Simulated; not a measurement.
# Al3H2: a trial structure relaxed

Where does Al3H2 go from the start given, tetradymite type (R-3m, No. 166)?

Computed with an electronic-structure code (DFT PBE, scalar-relativistic, plane waves, PAW, unless a step's input says otherwise).

**1. The starting structure**

The structure is trigonal, space group R-3m (No. 166). Conventional cell: a = 3.070 Å, b = 3.070 Å, c = 21.344 Å, α = 90.00°, β = 90.00°, γ = 120.00°. Around Al (site symmetry -3m) lie 6 H at 2.27 Å. Al (site symmetry 3m) has 3 H at 2.15 Å as nearest neighbours. Around H (site symmetry 3m) lie 6 Al at 2.15 to 2.27 Å.

Structure file:

```
CELL_PARAMETERS angstrom
1.53482 0.88613 7.11465
-1.53482 0.88613 7.11465
0.00000 -1.77225 7.11465
ATOMIC_POSITIONS crystal
Al 0.00000 0.00000 0.00000
Al 0.20950 0.20950 0.20950
Al 0.79050 0.79050 0.79050
H 0.40000 0.40000 0.40000
H 0.60000 0.60000 0.60000
```

**2. Quick check of gap, pressure and forces**

input.yaml reads:

```yaml
crystal:
  lattice:
    - [1.5348159125, 0.8861263802, 7.1146502983]
    - [-1.5348159125, 0.8861263802, 7.1146502983]
    - [0.0, -1.7722527604, 7.1146502983]
  atoms:
    - { symbol: Al, position: [0.0, 0.0, 0.0] }
    - { symbol: Al, position: [0.2095, 0.2095, 0.2095] }
    - { symbol: Al, position: [0.7905, 0.7905, 0.7905] }
    - { symbol: H, position: [0.4, 0.4, 0.4] }
    - { symbol: H, position: [0.6, 0.6, 0.6] }
basis:
  ecutwfc: 420
kpoints:
  mp_grid: { grid: [6, 6, 6] }
hamiltonian:
  xc: pbe
scf:
  occupations: { method: gaussian, width: 0.1 }
  lower_state_search: "off"
output:
  forces: true
  stress: true
  eigenvalues: true
```

The run is started by

```bash
$ dft run input.yaml --threads 1 --pin off --max-ram 2560MiB --backend cpu --events-out ev --progress --plain --runs-dir out
```

Standard output, cut to the lines that bear on the results:

```text
[...]
SCF converged after 6 iterations
Free energy (F): -1642.229201 eV
[...]
E sigma→0 (E₀):  -1642.228481 eV
Entropy (-TS):   -0.001439 eV (-0.288 meV/atom)
Fermi energy:    7.236746 eV
[...]
--- Forces (eV/Å), atoms counted from 1 ---
  atom   1  Al    -0.00000000     0.00000000    -0.00000000
  atom   2  Al     0.00000000    -0.00000000     2.08839688
  atom   3  Al     0.00000000     0.00000000    -2.08839688
  atom   4  H      0.00000000    -0.00000000     0.45833687
  atom   5  H      0.00000000     0.00000000    -0.45833687
[...]
--- Stress (GPa, compression-positive) ---
       -4.340220       0.000000       0.000000
        0.000000      -4.340220      -0.000000
        0.000000      -0.000000       6.687687
  P = ⅓ Tr σ = -0.6643 GPa (-6.643 kbar)
--- Band table (eV; the first three rows and the last of 32) ---
  k-point 0: bands = ["-4.5558", "-2.0671", "-1.3456", "6.2843", "7.3310", "13.9690", "14.3920", "14.8162", "14.8162", "15.5604", "15.5604"]
[...]
```

Wall time 1.4 s (1 thread of Arm Neoverse V1, shared host); peak memory 0.29 GiB.

From the probe: pressure -0.7 GPa, largest force 2.09 eV/Å, gap on this mesh none (metal). Stress or forces are large, so a loose relaxation on a coarse mesh comes first.

**3. A loose first relaxation**

input.yaml, as its differences from that of step 2:

```diff
@@ -24 +24,6 @@
   eigenvalues: true
+relax:
+  adjacent_minimum: "off"
+  f_tol: 0.04
+  max_steps: 70
+  cell: { stress_tol: 0.4 }
```

The run is started by

```bash
$ dft run input.yaml --threads 1 --pin off --max-ram 2560MiB --backend cpu --events-out ev --progress --plain --runs-dir out
```

Standard output:

```text
Warning: RAYON_NUM_THREADS=1 ignored (pool sized by the plan → 1); use --threads N
basis.fft_grid_basis auto: the FFT boxes are laid along the combinations [[1, 0, -1], [0, 1, -1], [0, 0, 1]] of the cell's own vectors, 3.070, 3.070 and 7.332 Å long. The dense box has 24×24×50 points. Along the cell's own vectors, as sized, it would have 50×50×50, 4.34 times as many. Of the 12 symmetry operations that the crystal satisfies within crystal.symmetry.tolerance (time reversal apart; of a slab, those that keep its plane) the dense box along the cell's own vectors carries 12, and the one as laid loses 8 of those. basis.fft_grid_basis: typed keeps the cell's own vectors: state it where this run's energies or levels are differenced outside the engine with another run's, or held beside a run that keeps those vectors.
Engine: dft, aarch64-unknown-linux-gnu
Pseudopotentials: kind: paw
Pseudopotential: Al, paw, valence charge 3, recommended cutoff 420 eV (normal), Al.paw
Pseudopotential: H, paw, valence charge 1, recommended cutoff 420 eV (normal), H.paw
Functional definition: PBE
  parameter kappa = 0.804
  parameter beta = 0.06672455060314922
  exchange = pbe_x(kappa = kappa, mu = beta*pi^2/3)
  correlation = pbe_c(beta = beta)
Crystal: 5 atoms, lattice volume = 58.057 Å³
Basis set: ecut = 420 eV, 1109 PW (Γ), FFT grids on a1−a3, a2−a3, a3, exchange–correlation on 48×48×100 points (8 copies of the dense FFT grid, shifted against one another)
Bands: 11, of which v1, the nominal top of the filled ones, is band 6 counted from 1 (5 counted from 0)
Symmetry: 12 space group operations
Space group: R-3m (ITA 166), of the structure as read, at distance tolerance 3.9e-5 Å
k-points: 32 of 216
Non-local potential: Al, projectors of the file, l = 0: 2, l = 1: 2, l = 2: 1
Non-local potential: H, projectors of the file, l = 0: 2, l = 1: 1
PAW form: soft (Blöchl's): semilocal exchange-correlation on the pseudo side does not see the compensation charge
PAW one-centre angular grid: Al, 110 points (default); XC on 64 Gauss nodes
PAW one-centre angular grid: H, 110 points (default); XC on 64 Gauss nodes
Initial density: superposition of atomic densities (neutral atoms: chi_scale 0, normalization atom), corrected by the library's trained network
Initial wavefunctions: pseudopotential atomic-orbital guess
Functional: x = pbe(κ = 0.804, μ = 0.2195149727645171), c = pbe(β = 0.06672455060314922)
SCF iter   1: F=—  HF=-1642.232320 eV  |F-HF|=—  |Δ(HF+E_count)|=         —  Δρ=3.64e-3  dr2=2.65e-2  ethr=1.77e-3  ⟨swp⟩=6.5  Hψ=2691  notcnv=0
preconditioner: auto → none  [insulator: Δε(μ)=0.202 eV  Ē_g=8.325 eV  σ=0.100 eV  W_gap=0.85  n_scr=4 (ndim 8)  ℏωp=16.2 eV  f_vac=0.000  D(μ)=0.30/eV (n_scr^D=2)  ε∞_Penn≈4.8]
SCF iter   2: F=—  HF=-1642.230333 eV  |F-HF|=—  |Δ(HF+E_count)|=   1.99e-3  Δρ=1.97e-3  dr2=8.04e-3  ethr=2.41e-4  ⟨swp⟩=1.0  Hψ=609  notcnv=0  defer=3
SCF iter   3: F=—  HF=-1642.229207 eV  |F-HF|=—  |Δ(HF+E_count)|=   1.13e-3  Δρ=1.08e-3  dr2=6.30e-4  ethr=7.31e-5  ⟨swp⟩=1.7  Hψ=362  notcnv=0  defer=3
SCF iter   4: F=—  HF=-1642.229234 eV  |F-HF|=—  |Δ(HF+E_count)|=   2.69e-5  Δρ=1.37e-4  dr2=1.68e-5  ethr=5.72e-6  ⟨swp⟩=1.0  Hψ=316  notcnv=0  defer=3
SCF iter   5: F=—  HF=-1642.229201 eV  |F-HF|=—  |Δ(HF+E_count)|=   3.36e-5  Δρ=1.16e-5  dr2=7.49e-8  ethr=1.53e-7  ⟨swp⟩=1.2  Hψ=337  notcnv=0  defer=3
SCF iter   6: F=-1642.229201 eV  HF=-1642.229201 eV  |F-HF|=9.04e-10  |Δ(HF+E_count)|=   4.50e-8  Δρ=1.32e-6  dr2=1.63e-9  ethr=6.81e-10  ⟨swp⟩=5.0  Hψ=1841  notcnv=0
SCF 1 converged in 6 iterations: F = -1642.229201 eV  dr2 = 1.63e-9
relax step   1: F+E_penalty+E_count = -1642.22920060 eV  Δ(F+E_penalty+E_count) = +0.000e0 eV  max|allowed force component| = 2.088e0 eV/Å  Δτ_max = 0.0000 Å  P = -0.664 GPa  Ω = 58.057 Å³  (6 SCF iters, dr2 threshold 1.00e-7 eV, accepted)
Crystal: 5 atoms, lattice volume = 53.104 Å³
Basis set: ecut = 420 eV, 1021 PW (Γ), FFT grids on a1−a3, a2−a3, a3, exchange–correlation on 48×48×100 points (8 copies of the dense FFT grid, shifted against one another)
Initial density: handed on by an earlier stage of this run
Initial wavefunctions: those handed on with the density
iter 1 solved again at ethr=1.66e-3 eV; its pass at ethr=3.10e-3 eV (dr2=1.82e-1 eV) is discarded
SCF iter   1: F=—  HF=-1642.753658 eV  |F-HF|=—  |Δ(HF+E_count)|=         —  Δρ=1.37e-2  dr2=1.83e-1  ethr=1.66e-3  ⟨swp⟩=1.0  Hψ=2994  notcnv=0
preconditioner: auto → none  [insulator: Δε(μ)=0.223 eV  Ē_g=9.059 eV  σ=0.100 eV  W_gap=0.81  n_scr=4 (ndim 8)  ℏωp=16.9 eV  f_vac=0.000  D(μ)=0.27/eV (n_scr^D=2)  ε∞_Penn≈4.5]
SCF iter   2: F=—  HF=-1642.773759 eV  |F-HF|=—  |Δ(HF+E_count)|=   2.01e-2  Δρ=8.88e-3  dr2=3.65e-1  ethr=1.66e-3  ⟨swp⟩=2.8  Hψ=693  notcnv=0  defer=2
SCF iter   3: F=—  HF=-1642.714443 eV  |F-HF|=—  |Δ(HF+E_count)|=   5.93e-2  Δρ=4.82e-3  dr2=9.74e-3  ethr=1.66e-3  ⟨swp⟩=2.0  Hψ=660  notcnv=0  defer=27
SCF iter   4: F=—  HF=-1642.712196 eV  |F-HF|=—  |Δ(HF+E_count)|=   2.25e-3  Δρ=1.14e-3  dr2=4.62e-4  ethr=8.85e-5  ⟨swp⟩=1.2  Hψ=384  notcnv=0  defer=28
SCF iter   5: F=—  HF=-1642.712109 eV  |F-HF|=—  |Δ(HF+E_count)|=   8.68e-5  Δρ=1.61e-4  dr2=1.03e-5  ethr=4.20e-6  ⟨swp⟩=1.0  Hψ=321  notcnv=0  defer=26
SCF iter   6: F=-1642.712108 eV  HF=-1642.712108 eV  |F-HF|=1.93e-9  |Δ(HF+E_count)|=   9.86e-7  Δρ=1.51e-5  dr2=8.98e-8  ethr=4.55e-9  ⟨swp⟩=6.6  Hψ=2037  notcnv=0
SCF 2 converged in 6 iterations: F = -1642.712108 eV  dr2 = 8.98e-8
relax step   2: F+E_penalty+E_count = -1642.71210793 eV  Δ(F+E_penalty+E_count) = -4.829e-1 eV  max|allowed force component| = 2.439e-1 eV/Å  Δτ_max = 0.1294 Å  P = +3.848 GPa  Ω = 53.104 Å³  energy of the carried Pulay correction = +3.027e-3 eV  (6 SCF iters, dr2 threshold 5.00e-7 eV, accepted)
Crystal: 5 atoms, lattice volume = 55.833 Å³
Basis set: ecut = 420 eV, 1075 PW (Γ), FFT grids on a1−a3, a2−a3, a3, exchange–correlation on 48×48×100 points (8 copies of the dense FFT grid, shifted against one another)
iter 1 solved again at ethr=5.83e-4 eV; its pass at ethr=3.10e-3 eV (dr2=6.41e-2 eV) is discarded
SCF iter   1: F=—  HF=-1642.776369 eV  |F-HF|=—  |Δ(HF+E_count)|=         —  Δρ=1.19e-2  dr2=6.46e-2  ethr=5.83e-4  ⟨swp⟩=1.0  Hψ=2908  notcnv=0
preconditioner: auto → none  [metal: Δε(μ)=0.101 eV  Ē_g=8.861 eV  σ=0.100 eV  W_gap=0.43  n_scr=4 (ndim 8)  ℏωp=16.5 eV  f_vac=0.000  D(μ)=1.57/eV (n_scr^D=4)]
SCF iter   2: F=—  HF=-1642.763093 eV  |F-HF|=—  |Δ(HF+E_count)|=   1.33e-2  Δρ=5.42e-3  dr2=1.24e-2  ethr=5.83e-4  ⟨swp⟩=1.1  Hψ=354  notcnv=0
SCF iter   3: F=—  HF=-1642.762463 eV  |F-HF|=—  |Δ(HF+E_count)|=   6.29e-4  Δρ=1.65e-3  dr2=1.10e-2  ethr=1.13e-4  ⟨swp⟩=2.1  Hψ=459  notcnv=0
SCF iter   4: F=—  HF=-1642.760823 eV  |F-HF|=—  |Δ(HF+E_count)|=   1.64e-3  Δρ=3.82e-4  dr2=4.96e-5  ethr=1.00e-4  ⟨swp⟩=1.3  Hψ=370  notcnv=0
SCF iter   5: F=—  HF=-1642.760849 eV  |F-HF|=—  |Δ(HF+E_count)|=   2.61e-5  Δρ=3.69e-5  dr2=1.91e-6  ethr=4.51e-7  ⟨swp⟩=2.0  Hψ=426  notcnv=0
SCF iter   6: F=-1642.760848 eV  HF=-1642.760848 eV  |F-HF|=4.55e-9  |Δ(HF+E_count)|=   4.77e-7  Δρ=8.05e-6  dr2=3.10e-8  ethr=4.55e-9  ⟨swp⟩=5.9  Hψ=1983  notcnv=0
SCF 3 converged in 6 iterations: F = -1642.760848 eV  dr2 = 3.10e-8
relax step   3: F+E_penalty+E_count = -1642.76084832 eV  Δ(F+E_penalty+E_count) = -4.874e-2 eV  max|allowed force component| = 1.956e-1 eV/Å  Δτ_max = 0.1952 Å  P = +1.649 GPa  Ω = 55.833 Å³  energy of the carried Pulay correction = +1.327e-3 eV  (6 SCF iters, dr2 threshold 5.00e-7 eV, accepted)
Crystal: 5 atoms, lattice volume = 56.811 Å³
Basis set: ecut = 420 eV, 1093 PW (Γ), FFT grids on a1−a3, a2−a3, a3, exchange–correlation on 48×48×100 points (8 copies of the dense FFT grid, shifted against one another)
iter 1 solved again at ethr=9.43e-5 eV; its pass at ethr=3.10e-3 eV (dr2=1.04e-2 eV) is discarded
SCF iter   1: F=—  HF=-1642.782634 eV  |F-HF|=—  |Δ(HF+E_count)|=         —  Δρ=4.88e-3  dr2=1.04e-2  ethr=9.43e-5  ⟨swp⟩=1.0  Hψ=2740  notcnv=0
preconditioner: auto → none  [metal: Δε(μ)=0.103 eV  Ē_g=8.697 eV  σ=0.100 eV  W_gap=0.50  n_scr=4 (ndim 8)  ℏωp=16.3 eV  f_vac=0.000  D(μ)=1.06/eV (n_scr^D=4)]
SCF iter   2: F=—  HF=-1642.780134 eV  |F-HF|=—  |Δ(HF+E_count)|=   2.50e-3  Δρ=2.17e-3  dr2=1.77e-3  ethr=9.43e-5  ⟨swp⟩=1.0  Hψ=352  notcnv=0
SCF iter   3: F=—  HF=-1642.779822 eV  |F-HF|=—  |Δ(HF+E_count)|=   3.12e-4  Δρ=3.29e-4  dr2=5.33e-4  ethr=1.61e-5  ⟨swp⟩=1.9  Hψ=494  notcnv=0
SCF iter   4: F=—  HF=-1642.779740 eV  |F-HF|=—  |Δ(HF+E_count)|=   8.23e-5  Δρ=1.53e-4  dr2=9.43e-6  ethr=4.85e-6  ⟨swp⟩=1.4  Hψ=378  notcnv=0
SCF iter   5: F=—  HF=-1642.779749 eV  |F-HF|=—  |Δ(HF+E_count)|=   9.31e-6  Δρ=1.70e-5  dr2=2.16e-7  ethr=8.58e-8  ⟨swp⟩=1.5  Hψ=396  notcnv=0
SCF iter   6: F=-1642.779749 eV  HF=-1642.779749 eV  |F-HF|=9.60e-10  |Δ(HF+E_count)|=   3.98e-8  Δρ=2.91e-6  dr2=2.45e-9  ethr=1.96e-9  ⟨swp⟩=2.2  Hψ=1169  notcnv=0
the search or the solves at the SCF's close seem to have found levels that the self-consistency loop had missed (the run counts 1). By its estimate they hold under 1e-12 electrons; where the run keeps them, the occupations were computed again with them
SCF 4 converged in 6 iterations: F = -1642.779749 eV  dr2 = 2.45e-9
relax step   4: F+E_penalty+E_count = -1642.77974887 eV  Δ(F+E_penalty+E_count) = -1.890e-2 eV  max|allowed force component| = 1.292e-1 eV/Å  Δτ_max = 0.0675 Å  P = -0.441 GPa  Ω = 56.811 Å³  energy of the carried Pulay correction = +7.369e-4 eV  (6 SCF iters, dr2 threshold 5.00e-7 eV, accepted)
Crystal: 5 atoms, lattice volume = 56.385 Å³
iter 1 solved again at ethr=3.64e-6 eV; its pass at ethr=3.10e-3 eV (dr2=4.01e-4 eV) is discarded
SCF iter   1: F=—  HF=-1642.782405 eV  |F-HF|=—  |Δ(HF+E_count)|=         —  Δρ=6.86e-4  dr2=4.21e-4  ethr=3.64e-6  ⟨swp⟩=2.3  Hψ=2660  notcnv=0
preconditioner: auto → none  [metal: Δε(μ)=0.080 eV  Ē_g=8.747 eV  σ=0.100 eV  W_gap=0.42  n_scr=4 (ndim 8)  ℏωp=16.4 eV  f_vac=0.000  D(μ)=1.00/eV (n_scr^D=4)]
SCF iter   2: F=—  HF=-1642.782365 eV  |F-HF|=—  |Δ(HF+E_count)|=   4.06e-5  Δρ=3.12e-4  dr2=4.89e-4  ethr=3.64e-6  ⟨swp⟩=2.1  Hψ=463  notcnv=0
SCF iter   3: F=—  HF=-1642.782331 eV  |F-HF|=—  |Δ(HF+E_count)|=   3.39e-5  Δρ=2.43e-4  dr2=2.84e-4  ethr=3.64e-6  ⟨swp⟩=1.9  Hψ=414  notcnv=0
SCF iter   4: F=—  HF=-1642.782293 eV  |F-HF|=—  |Δ(HF+E_count)|=   3.75e-5  Δρ=1.12e-4  dr2=4.74e-5  ethr=2.58e-6  ⟨swp⟩=1.0  Hψ=352  notcnv=0
SCF iter   5: F=—  HF=-1642.782286 eV  |F-HF|=—  |Δ(HF+E_count)|=   7.23e-6  Δρ=2.68e-5  dr2=2.29e-6  ethr=4.31e-7  ⟨swp⟩=1.1  Hψ=357  notcnv=0
SCF iter   6: F=-1642.782286 eV  HF=-1642.782286 eV  |F-HF|=7.99e-9  |Δ(HF+E_count)|=   2.57e-7  Δρ=2.48e-6  dr2=1.01e-8  ethr=4.55e-9  ⟨swp⟩=3.1  Hψ=1291  notcnv=0
SCF 5 converged in 6 iterations: F = -1642.782286 eV  dr2 = 1.01e-8
relax step   5: F+E_penalty+E_count = -1642.78228584 eV  Δ(F+E_penalty+E_count) = -2.537e-3 eV  max|allowed force component| = 3.090e-2 eV/Å  Δτ_max = 0.0099 Å  P = +0.032 GPa  Ω = 56.385 Å³  energy of the carried Pulay correction = +9.925e-4 eV  (6 SCF iters, dr2 threshold 5.00e-7 eV, accepted)
Basis set: ecut = 420 eV, 1093 PW (Γ), FFT grids on a1−a3, a2−a3, a3, exchange–correlation on 40×40×108 points (8 copies of the dense FFT grid, shifted against one another)
Initial wavefunctions: pseudopotential atomic-orbital guess (no wavefunctions were taken with the density)
iter 1 solved again at ethr=2.22e-8 eV; its pass at ethr=3.10e-3 eV (dr2=2.44e-6 eV) is discarded
SCF iter   1: F=—  HF=-1642.782064 eV  |F-HF|=—  |Δ(HF+E_count)|=         —  Δρ=1.37e-4  dr2=7.02e-7  ethr=2.22e-8  ⟨swp⟩=3.2  Hψ=3677  notcnv=0
preconditioner: auto → none  [metal: Δε(μ)=0.082 eV  Ē_g=8.745 eV  σ=0.100 eV  W_gap=0.43  n_scr=4 (ndim 8)  ℏωp=16.4 eV  f_vac=0.000  D(μ)=1.00/eV (n_scr^D=4)]
SCF iter   2: F=—  HF=-1642.782093 eV  |F-HF|=—  |Δ(HF+E_count)|=   2.92e-5  Δρ=6.97e-5  dr2=2.59e-7  ethr=6.39e-9  ⟨swp⟩=2.4  Hψ=525  notcnv=0
SCF iter   3: F=—  HF=-1642.782097 eV  |F-HF|=—  |Δ(HF+E_count)|=   4.47e-6  Δρ=2.24e-5  dr2=1.80e-6  ethr=2.35e-9  ⟨swp⟩=2.1  Hψ=524  notcnv=0  recentre
SCF iter   4: F=-1642.782097 eV  HF=-1642.782097 eV  |F-HF|=2.09e-10  |Δ(HF+E_count)|=   7.30e-8  Δρ=1.40e-6  dr2=1.46e-9  ethr=2.91e-11  ⟨swp⟩=3.2  Hψ=1301  notcnv=0
SCF 6 converged in 4 iterations: F = -1642.782097 eV  dr2 = 1.46e-9
relax step   6: F+E_penalty+E_count = -1642.78209714 eV  Δ(F+E_penalty+E_count) = +1.887e-4 eV  max|allowed force component| = 3.077e-2 eV/Å  Δτ_max = 0.0000 Å  P = +0.044 GPa  Ω = 56.385 Å³  stress off target by 6.64e-2 GPa  SCF on the basis re-selected at this cell (its energy is not comparable with the rows above)  (4 SCF iters)
basis re-selected at this cell: Δ(F+E_penalty+E_count) = +1.887e-4 eV, ΔP = +0.012 GPa vs the last step (what re-selecting the basis moved, of the pressure what is left beyond the Pulay correction that the steps carried, after the strain that the cell walked since its last selection, with what the two solves' SCF thresholds leave and, on support functions, any second-order correction that the steps lacked; it is no measure of the basis error at this ecutwfc). The dense FFT grid was sized anew with the basis: this SCF ran on 20×20×54 points, the steps before it on 24×24×50, so part of this shift can come from that change (see relax.cell in the input reference). This SCF's stress stands 6.64e-2 GPa from its target on what of the cell is left free (relax.cell.stress_tol is 4.00e-1 GPa) and its largest allowed force component is 3.08e-2 eV/Å (relax.f_tol is 4.00e-2 eV/Å): within both
SCF converged after 4 iterations
Free energy (F): -1642.782097 eV
Harris-Foulkes:  -1642.782097 eV  (|F-HF|=2.09e-10)
Internal energy: -1642.777115 eV  (E = F + TS)
E sigma→0 (E₀):  -1642.779606 eV
Entropy (-TS):   -0.004982 eV (-0.996 meV/atom)
Fermi energy:    7.430684 eV
--- Per-component energies (eV) ---
  E_band       = 26.701381
  E_kinetic    = 95.495233
  E_local      = 8.277385  (includes V_loc(G=0)·N_el)
  E_nonlocal   = 33.407942
  E_hartree    = 5.872427
  E_xc         = -137.290461
  E_vxc        = -110.377991  (∫ρ·V_xc dr)
  E_paw        = -1402.604469  (= ΣΔE_a)
  E_vpaw       = -11.843796  (= ΣTr[D̂ρ^β])
  E_aug_tail   = -0.002253  (compensation charges beyond the density's cutoff)
  E_ewald      = -245.932919
  E_smearing   = -0.004982  (= −TS)
  E_closure    = -0.000000  (closes the sum)
  Σ components = -1642.782097   (vs F -1642.782097, Δ=0.00e0)
--- Forces (eV/Å), atoms counted from 1 ---
  atom   1  Al    -0.00000000     0.00000000     0.00000000
  atom   2  Al    -0.00000000    -0.00000000     0.03077214
  atom   3  Al     0.00000000     0.00000000    -0.03077214
  atom   4  H      0.00000000    -0.00000000     0.00793350
  atom   5  H     -0.00000000     0.00000000    -0.00793350
  max |Σ_I F_I| component: 8.67e-18 eV/Å
--- Stress (GPa, compression-positive) ---
        0.066437      -0.000000      -0.000000
       -0.000000       0.066437       0.000000
       -0.000000       0.000000      -0.002192
  P = ⅓ Tr σ = 0.0436 GPa (0.436 kbar)
--- Band table (eV; the first three rows and the last of 32) ---
  k-point 0: bands = ["-4.6263", "-2.8277", "-0.8521", "4.9136", "7.0632", "14.2630", "15.6057", "16.8753", "16.8753", "16.8788", "16.8788"]
  k-point 1: bands = ["-4.0195", "-2.2966", "-0.1931", "5.2257", "7.7381", "10.9007", "11.2367", "14.2301", "14.3764", "14.6689", "15.0690"]
  k-point 2: bands = ["-2.2515", "-0.7727", "1.7159", "4.8964", "6.5378", "7.3737", "9.4240", "10.1998", "12.3619", "12.6558", "13.3461"]
  k-point 31: bands = ["-4.1543", "-3.8644", "1.3704", "1.7099", "11.1280", "11.4986", "15.8453", "16.0601", "16.7033", "16.7033", "16.7469"]
--- Relaxed structure (5 steps of the walk, 5 accepted, 1 SCFs on fresh bases) ---
  F+E_penalty+E_count = -1642.78209714 eV   max|allowed force component| = 3.077e-2 eV/Å   (the final SCF, on the basis selected at the relaxed cell)
  cell:  # Å, volume = 56.3855 Å³
    - [1.4814287995790205, 0.8553033162222121, 7.416772954912711]
    - [-1.4814287995790205, 0.8553033162222121, 7.416772954912711]
    - [6.49821446024264e-34, -1.710606632444423, 7.416772954912711]
  atoms:
    - { symbol: Al, position: [2.9182701513886614e-19, 2.918270151388684e-19, 2.918270151388669e-19] }
    - { symbol: Al, position: [0.21499987607440812, 0.21499987607440812, 0.21499987607440818] }
    - { symbol: Al, position: [0.7850001239255919, 0.7850001239255919, 0.7850001239255919] }
    - { symbol: H, position: [0.41205029067435883, 0.41205029067435883, 0.4120502906743589] }
    - { symbol: H, position: [0.5879497093256412, 0.5879497093256412, 0.5879497093256412] }
```

It took 8.9 s on 1 thread of Arm Neoverse V1, shared host; peak memory 0.31 GiB.

Step by step:

```
step  E - E(step 1) (eV/cell)  largest force component (eV/Å)  pressure (GPa)  volume (Å³)
   1                   0.0000                          2.0884           -0.66        58.06
   2                  -0.4829                          0.2439            3.85        53.10
   3                  -0.5316                          0.1956            1.65        55.83
   4                  -0.5505                          0.1292           -0.44        56.81
   5                  -0.5531                          0.0309            0.03        56.39
   6                  -0.5529                          0.0308            0.04        56.39
```

Step 1 is the start. Step 6 repeats the geometry before it on a plane-wave basis chosen anew for that cell, so its energy need not be comparable with the rows above.

Lengths and angles in the start's conventional setting:

|  | before | after | change |
| --- | --- | --- | --- |
| a (Å) | 3.070 | 2.963 | -3.5 % |
| b (Å) | 3.070 | 2.963 | -3.5 % |
| c (Å) | 21.344 | 22.250 | +4.2 % |
| volume (Å³/atom) | 11.61 | 11.28 | -2.9 % |
| shortest distance (Å) | 2.152 | 1.924 | -10.6 % |
| space group (0.01 Å) | R-3m | R-3m | same |

Forces and stress were held to the start's 12 operations: a distortion of lower symmetry was not tested.

(Continued in part 2 of 2.)
